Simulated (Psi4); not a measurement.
# B3LYP/aug-cc-pVDZ run of BBrF2 (SMILES FB(F)Br)

What is the energy change on altering one bond length of BBrF2 at B3LYP/aug-cc-pVDZ? 

The results are computed with Psi4 1.11.

2 further runs of the same task are left out: 2 set aside as unsound or not needed. Runs told in other sessions of the task aren't counted.

### 1 Starting point

BBrF2 has 4 atoms, charge 0, and is taken as a singlet. As SMILES, `FB(F)Br`. Geometry: relaxed at PBE0-D4/def2-TZVP.

Bond lengths: F1–B2 1.309 Å, B2–F3 1.309 Å, B2–Br4 1.903 Å. Angles: F1–B2–F3 119.2°, F1–B2–Br4 120.4°, F3–B2–Br4 120.4°.

### 2 Energy and gradient at B3LYP/aug-cc-pVDZ

bbrf2.dat

```
memory 2200 mb

molecule m {
  0 1
  F
  B 1 r2
  F 2 r3 1 a3
  Br 2 r4 1 a4 3 d4

  r2 = 1.309009
  r3 = 1.309017
  a3 = 119.21827
  r4 = 1.902693
  a4 = 120.39094
  d4 = 179.99943
  symmetry c1
  no_reorient
  no_com
}

set {
  basis aug-cc-pVDZ
  reference rks
  puream true
  e_convergence 1e-09
  d_convergence 1e-08
  scf_type pk
  dft_radial_points 99
  dft_spherical_points 590
}

result, w = gradient('b3lyp', return_wfn=True)
oeprop(w, 'MULLIKEN_CHARGES', 'LOWDIN_CHARGES', 'DIPOLE', title='B3LYP')
```

Launch:

```
$ psi4 -n 1 bbrf2.dat bbrf2.out
```

bbrf2.out:

```text
[...]
  Running in c1 symmetry.
[...]
  Nuclear repulsion =  222.994929387424236
[...]
  Multiplicity = 1
[...]
  Nalpha       = 29
  Nbeta        = 29
[...]
    Number of basis functions: 105
[...]
   @RKS iter   1: -2798.66597248880817   -1.53838e+00   7.73094e-03 ADIIS/DIIS
[...]
   @RKS iter  10: -2798.87179361294329   -4.54747e-12   4.85292e-09 DIIS
[...]
    Orbital Energies [Eh]
    ---------------------
    Doubly Occupied:
       1A   -482.905379     2A    -62.557136     3A    -56.373258
       4A    -56.371331     5A    -56.370747     6A    -24.756226
       7A    -24.756200     8A     -8.738284     9A     -6.932208
      10A     -6.565541    11A     -6.558041    12A     -6.556042
      13A     -2.676769    14A     -2.674732    15A     -2.673183
      16A     -2.667158    17A     -2.667071    18A     -1.282969
      19A     -1.254940    20A     -0.818497    21A     -0.616676
      22A     -0.577037    23A     -0.531358    24A     -0.530039
      25A     -0.473107    26A     -0.459782    27A     -0.410872
      28A     -0.336403    29A     -0.324104
[...]
  @RKS Final Energy: -2798.87179361294329
   => Energetics <=
    Nuclear Repulsion Energy =            222.9949293874242358
    One-Electron Energy =               -4336.8856324216785652
    Two-Electron Energy =                1408.6791929536730095
    DFT Exchange-Correlation Energy =     -93.6602835323619445
    Empirical Dispersion Energy =           0.0000000000000000
    VV10 Nonlocal Energy =                  0.0000000000000000
    Total Energy =                      -2798.8717936129432928
[...]
  -Total Gradient:
     Atom            X                  Y                   Z
    ------   -----------------  -----------------  -----------------
       1        0.000000340739     0.000081565179     0.018460786332
       2       -0.000000876228    -0.011263581850    -0.006612282288
       3        0.000000340734     0.016146032566    -0.008937117053
       4        0.000000189290    -0.004950903389    -0.002903696821
[...]
 Multipole Moments:
 ------------------------------------------------------------------------------------
     Multipole            Electronic (a.u.)      Nuclear  (a.u.)        Total (a.u.)
 ------------------------------------------------------------------------------------
 L = 1.  Multiply by 2.5417464519 to convert [e a0] to [Debye]
 Dipole X            :          0.0000203           -0.0000241           -0.0000038
 Dipole Y            :          3.3423561           -3.2561802            0.0861759
 Dipole Z            :          1.9602154           -1.9096902            0.0505251
 Magnitude           :                                                    0.0998953
[...]
  Mulliken Charges: (a.u.)
   Center  Symbol    Alpha    Beta     Spin     Total
       1     F     4.64701  4.64701  0.00000 -0.29402
       2     B     2.16846  2.16846  0.00000  0.66309
       3     F     4.64702  4.64702  0.00000 -0.29404
       4    BR    17.53751 17.53751  0.00000 -0.07503
   Total alpha = 29.00000, Total beta = 29.00000, Total charge = -0.00000
  Lowdin Charges: (a.u.)
   Center  Symbol    Alpha    Beta     Spin     Total
       1     F     4.47995  4.47995  0.00000  0.04009
       2     B     2.84370  2.84370  0.00000 -0.68740
[...]
```

It took 42 s on 1 thread of Intel Xeon 6975P-C (Granite Rapids), shared host; peak memory 1.3 GiB.

### 3 The distorted shape: the energy at B3LYP/aug-cc-pVDZ

bbrf2.xyz

```xyz
4
BBrF2
F     -1.562769    -2.033286    -0.349591
B     -1.475059    -0.730126    -0.262491
F     -2.559539    -0.007166    -0.383971
Br     1.556010     0.770190     0.276890
```

job.py

```python
import psi4

psi4.set_memory('2200 MB')
psi4.set_num_threads(1)
psi4.set_output_file('output.dat', False)

with open('bbrf2.xyz') as f:
    atoms = ''.join(f.readlines()[2:])
geom = psi4.geometry('0 1\n' + atoms + 'symmetry c1')

psi4.set_options({
    'basis': 'aug-cc-pVDZ',
    'reference': 'rks',
    'puream': True,
    'e_convergence': 1e-09,
    'd_convergence': 1e-08,
    'scf_type': 'pk',
    'dft_radial_points': 99,
    'dft_spherical_points': 590,
})

e, wfn = psi4.energy('B3LYP', molecule=geom, return_wfn=True)
psi4.oeprop(wfn, 'QUADRUPOLE', 'LOWDIN_CHARGES', 'DIPOLE')
print('E =', round(e, 9))
```

Launch:

```
$ python job.py
```

output.dat:

```text
[...]
  Running in c1 symmetry.
[...]
  Nuclear repulsion =  161.028557552821695
[...]
  Multiplicity = 1
[...]
  Nalpha       = 29
  Nbeta        = 29
[...]
    Number of basis functions: 105
[...]
   @RKS iter   1: -2798.31862129155616   -1.62533e+00   8.58760e-03 ADIIS/DIIS
[...]
   @RKS iter  13: -2798.72477179797943   -1.45519e-11   4.40617e-09 DIIS
[...]
    Orbital Energies [Eh]
    ---------------------
    Doubly Occupied:
       1A   -482.871380     2A    -62.521211     3A    -56.338744
       4A    -56.334797     5A    -56.334766     6A    -24.822205
       7A    -24.822190     8A     -8.699443     9A     -7.016699
      10A     -6.530017    11A     -6.516422    12A     -6.516325
      13A     -2.639728    14A     -2.636208    15A     -2.636135
      16A     -2.625413    17A     -2.625412    18A     -1.341006
      19A     -1.313324    20A     -0.732274    21A     -0.673462
      22A     -0.631570    23A     -0.582321    24A     -0.575922
      25A     -0.528266    26A     -0.512664    27A     -0.304634
      28A     -0.277477    29A     -0.277129
[...]
  @RKS Final Energy: -2798.72477179797943
   => Energetics <=
    Nuclear Repulsion Energy =            161.0285575528216953
    One-Electron Energy =               -4213.1225877498345653
    Two-Electron Energy =                1346.8661670770377441
    DFT Exchange-Correlation Energy =     -93.4969086780047007
    Empirical Dispersion Energy =           0.0000000000000000
    VV10 Nonlocal Energy =                  0.0000000000000000
    Total Energy =                      -2798.7247717979798836
[...]
 Multipole Moments:
 ------------------------------------------------------------------------------------
     Multipole            Electronic (a.u.)      Nuclear  (a.u.)        Total (a.u.)
 ------------------------------------------------------------------------------------
 L = 1.  Multiply by 2.5417464519 to convert [e a0] to [Debye]
 Dipole X            :          3.9891017           -5.3290525           -1.3399509
 Dipole Y            :          1.9745015           -2.6377629           -0.6632614
 Dipole Z            :          0.7098512           -0.9483001           -0.2384488
 Magnitude           :                                                    1.5140152
 L = 2.  Multiply by 1.3450342976 to convert [e a0^2] to [Debye ang]
 Quadrupole XX       :       -648.8254125          624.8635494          -23.9618631
 Quadrupole XY       :       -267.4407606          268.9366751            1.4959145
[...]
```

On the terminal:

```text
E = -2798.724771798
```

Wall time 14 s (1 thread of Intel Xeon 6975P-C (Granite Rapids), shared host); peak memory 1.2 GiB.

### 4 What came out

At B3LYP/aug-cc-pVDZ:

```
                                                          quantity           value
                                         first shape: total energy  -2798.87179 Eh
                                        first shape: dipole moment          0.25 D
                                          first shape: HOMO energy        -8.82 eV
                                          first shape: LUMO energy        -0.78 eV
                                        first shape: HOMO–LUMO gap         8.04 eV
                             first shape: largest force on an atom      0.949 eV/Å
                                     distorted shape: total energy  -2798.72477 Eh
                                    distorted shape: dipole moment          3.85 D
                                      distorted shape: HOMO energy        -7.54 eV
                                      distorted shape: LUMO energy        -5.61 eV
                                    distorted shape: HOMO–LUMO gap         1.93 eV
energy change with the B2–Br4 bond stretched from 1.903 to 3.425 Å        4.001 eV
```

With the B2–Br4 bond stretched from 1.903 to 3.425 Å the energy rises by 4.00 eV (386 kJ/mol). The first shape isn't relaxed at this level, so the change isn't measured from a minimum. A restricted reference can't describe the breaking bond well at this length. The largest force (first shape) is 0.95 eV/Å: the shape isn't a stationary point for this species at this level.
